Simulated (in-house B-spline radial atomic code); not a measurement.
**At⁸⁰⁺: parity violation, electron EDM and field shifts**

How strongly does At⁸⁰⁺ (core [He] 2s2) respond to a weak charge, an electron EDM and a larger nucleus? Each constant is a sum over states, at Dirac-Hartree-Fock, with RPA, and on Brueckner orbitals.

Program: an in-house B-spline radial atomic code, version 1. Level of theory: Dirac-Hartree-Fock, RPA and Brueckner orbitals, sums over states, B-spline basis. These are calculated values, not measurements, unless marked.

### Step 1. Starting point

```
element     : astatine (Z = 85)
charge      : +80
closed core : [He] 2s2
nucleus     : mass number 210, rms radius 5.539 fm
```

### Step 2. The run

Settings:

```ini
basis_form = 2
Z = 85
core_configuration = [He] 2s2
rms_radius = 5.539118752509976
mass_number = 210
speed_of_light = 137.035999084
box_radius = 0.864
lmax = 6
intervals = 52
virtual_cutoff = 14450.0
```

On the command line:

```sh
$ python run_mb.py task.json out
```

The program writes no log. Results of the run, from its result record (rounded, main fields):

```text
{
  "status": "converged",
  "levels_used [hartree]": {
    "3s1/2": [-414.639, -414.7147],
    "4s1/2": [-227.0031, -227.0241],
    "5s1/2": [-142.5699, -142.5789],
    "2p1/2": [-960.6718, -960.6074],
    "3p1/2": [-410.3948, -410.4189],
    "4p1/2": [-225.3164, -225.3244],
    "2p3/2": [-856.7424, -856.7549],
    "3p3/2": [-379.9367, -379.9536],
    "4p3/2": [-212.6593, -212.6654],
    "3d3/2": [-377.2308, -377.4637],
    "4d3/2": [-211.5951, -211.6826],
    "5d3/2": [-134.8073, -134.8497],
    "3d5/2": [-369.4429, -369.4753],
    "4d5/2": [-208.2829, -208.2939],
    "5d5/2": [-133.086, -133.0913]
  },
  "lowest_core_excitation [hartree]": 9.38472
}
```

Wall time 3.2 s (1 thread of Intel Xeon Platinum 8259CL at 2.50GHz (Skylake/Cascade Lake), shared host); peak memory 0.16 GiB.

Valence levels (eV):

```
state       DHF  Brueckner   shift
3s1/2  -11282.9   -11285.0   -2.06
4s1/2  -6177.07   -6177.64  -0.571
5s1/2  -3879.52   -3879.77  -0.245
2p1/2  -26141.2   -26139.5    1.75
3p1/2  -11167.4   -11168.1  -0.656
4p1/2  -6131.17   -6131.39  -0.218
2p3/2  -23313.1   -23313.5  -0.341
3p3/2  -10338.6   -10339.1  -0.461
4p3/2  -5786.75   -5786.92  -0.167
```

### Step 3. Weak-charge mixing

From the result record:

```text
{
  "pnc": [
    ["4s1/2", "3s1/2", 0.049197, 0.054109, 0.05386],
    ["3d3/2", "3s1/2", 0.21483, 0.25161, 0.24823],
    ["3p1/2", "2p1/2", 0.011369, 0.035732, 0.03388],
    ["2p3/2", "2p1/2", 0.058941, 0.12604, 0.12007],
    ["5s1/2", "3s1/2", 0.022776, 0.023894, 0.023827]
  ]
}
```

Size of E1 per unit weak charge (10⁻¹¹ e bohr):

```
pair of states      DHF      RPA  Brueckner + RPA
 4s1/2 – 3s1/2  0.04920  0.05411          0.05386
 3d3/2 – 3s1/2   0.2148   0.2516           0.2482
 3p1/2 – 2p1/2  0.01137  0.03573          0.03388
 2p3/2 – 2p1/2  0.05894   0.1260           0.1201
 5s1/2 – 3s1/2  0.02278  0.02389          0.02383
```

### Step 4. Electron EDM and scalar-pseudoscalar coupling

The record's fields for this part:

```text
{
  "edm": [
    ["3s1/2", 548.31, 900.86, 889.52, -3.3301, -5.4335, -5.3652],
    ["4s1/2", 1099.9, 1651.3, 1637.8, -6.7157, -10.006, -9.925],
    ["2p1/2", -120.59, -1063.8, -1013.1, 0.72097, 6.3535, 6.051],
    ["3p1/2", -554.86, -911.3, -899.95, 3.3702, 5.4967, 5.4283]
  ]
}
```

Enhancement factor of the electron EDM:

```
state     DHF     RPA  Brueckner + RPA
3s1/2   548.3   900.9            889.5
4s1/2    1100    1651             1638
2p1/2  -120.6   -1064            -1013
3p1/2  -554.9  -911.3           -900.0
```

### Step 5. Field shifts

The record's fields for this part:

```text
{
  "field_shift [state, GHz/fm^2 (three levels)]": [
    ["3s1/2", 27122.0, 26877.0, 26859.0],
    ["4s1/2", 11206.0, 11093.0, 11086.0],
    ["2p1/2", 8352.1, 5326.3, 5329.3],
    ["3p1/2", 2883.3, 2074.6, 2075.0],
    ["2p3/2", 0.19267, -2036.5, -2036.6],
    ["3p3/2", 0.07311, -523.42, -523.49],
    ["3d3/2", 0.00069601, -358.42, -359.46],
    ["4d3/2", 0.00042705, -134.21, -134.4],
    ["3d5/2", -1.9002e-06, -312.1, -312.2],
    ["4d5/2", -1.0924e-06, -117.59, -117.61]
  ]
}
```

Field-shift constants (GHz/fm²):

```
state        DHF     RPA  Brueckner + RPA
3s1/2      27122   26877            26859
4s1/2      11206   11093            11086
2p1/2       8352    5326             5329
3p1/2       2883    2075             2075
2p3/2     0.1927   -2036            -2037
3p3/2    0.07311  -523.4           -523.5
3d3/2  0.0006960  -358.4           -359.5
4d3/2  0.0004270  -134.2           -134.4
```

### Step 6. Summary of results

| quantity | value |
| --- | --- |
| E1 (4s1/2 – 3s1/2) per unit weak charge | 0.05386 × 10⁻¹¹ e bohr |
| EDM enhancement, 3s1/2 | 889.5 |
| atomic EDM per C_SP and nucleon, 3s1/2 | -5.365 × 10⁻²⁰ e cm |
| field shift, 3s1/2 | 26859 GHz/fm² |

The 4s1/2 – 3s1/2 amplitude changes by +10.0 % from DHF to RPA and by -0.46 % more on Brueckner orbitals. The EDM enhancement of 3s1/2 is 890, so in that state the EDM exceeds the electron's own. It is not the lowest valence state computed (2p1/2). These effects come from s and p1/2 electrons at the nucleus and grow steeply with Z. 2p3/2 has no density at the nucleus, so its DHF field shift is near zero; the RPA value, -2036 GHz/fm², comes from the core's response and has the opposite sign to that of the s states. Breit, QED, the neutron skin and higher orders are left out.
